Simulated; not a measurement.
This script for a single point in a Gaussian basis of CHClNOSn, SMILES O=C=[N][SnH][Cl] with the DFT code, driven from Python holds a mistake.

`run_energy.py`
```python
import dft as az

GEOMETRY = """
O     0.81920   -1.98590   -1.56770
C     0.62470   -1.43870   -0.45970
N     0.44960   -0.91560    0.67680
Sn    0.01870    1.07420    0.86420
Cl   -0.29700    2.00700   -1.29130
H    -1.57320    1.19500    1.73150
"""


def main() -> None:
    geometry = az.Crystal.molecule()
    for line in GEOMETRY.strip().splitlines():
        symbol, *xyz = line.split()
        geometry = geometry.atom(symbol, [float(v) for v in xyz])

    base = (
        geometry.calculation()
        .basis(gaussian="def2-SVP")
        .functional(az.LibraryFunctional("wB97"))
        .spin("collinear", total=1)
    )
    result = base.run(threads=1, pin="off")
    rep = result.report

    print(f"E = {rep['free_energy']:.6f} eV = {rep['free_energy_ev'] / 27.211386246:.7f} Ha")
    print("converged:", rep["converged"], " doubts:", rep["published_state_doubts"] or "none")

    field = rep["mean_field"]
    print("<S^2> =", round(abs(field["state"]["spin_squared"]), 4), " all-electron relativity setting:", field["relativity"])
    print("passes:", field["passes"])
    if "symmetry" in field:
        print("occupied orbitals by irrep:", field["symmetry"]["occupied"])


if __name__ == "__main__":
    main()
```

Running `python run_energy.py` prints:
```text
Traceback (most recent call last):
  File "run_energy.py", line 39, in <module>
    main()
    ~~~~^^
  File "run_energy.py", line 28, in main
    print(f"E = {rep['free_energy']:.6f} eV = {rep['free_energy_ev'] / 27.211386246:.7f} Ha")
                 ~~~^^^^^^^^^^^^^^^
KeyError: 'free_energy'
```

What is wrong, and how is it mended?

The fault: the report has no such key (the free energy stands under free_energy_ev). Mended:

```diff
--- before
+++ after
@@ -27,3 +27,3 @@
 
-    print(f"E = {rep['free_energy']:.6f} eV = {rep['free_energy_ev'] / 27.211386246:.7f} Ha")
+    print(f"E = {rep['free_energy_ev']:.6f} eV = {rep['free_energy_ev'] / 27.211386246:.7f} Ha")
     print("converged:", rep["converged"], " doubts:", rep["published_state_doubts"] or "none")
```

The mended script runs so:

Running `python run_energy.py` prints:
```text
E = -22937.039924 eV = -842.9206699 Ha
converged: True  doubts: none
<S^2> = 0.7579  all-electron relativity setting: none
passes: {'evaluations': 17, 'products': 20}
occupied orbitals by irrep: [{'A': 31}, {'A': 30}]
```

Notes:
- Total energies depend on the basis set; only differences at equal settings carry meaning.
- The geometry is a force-field or estimated start, not a minimum of this method, and the basis set is short of its limit.
- def2 sets replace the cores of elements past krypton by effective core potentials.
- The species is open-shell (spin multiplicity 2).
- Timing: 16 s on 1 thread of Arm Neoverse V1, on a shared host, peak memory 0.34 GiB.

(Lines on the test bed's own set-up are left out of the output.)
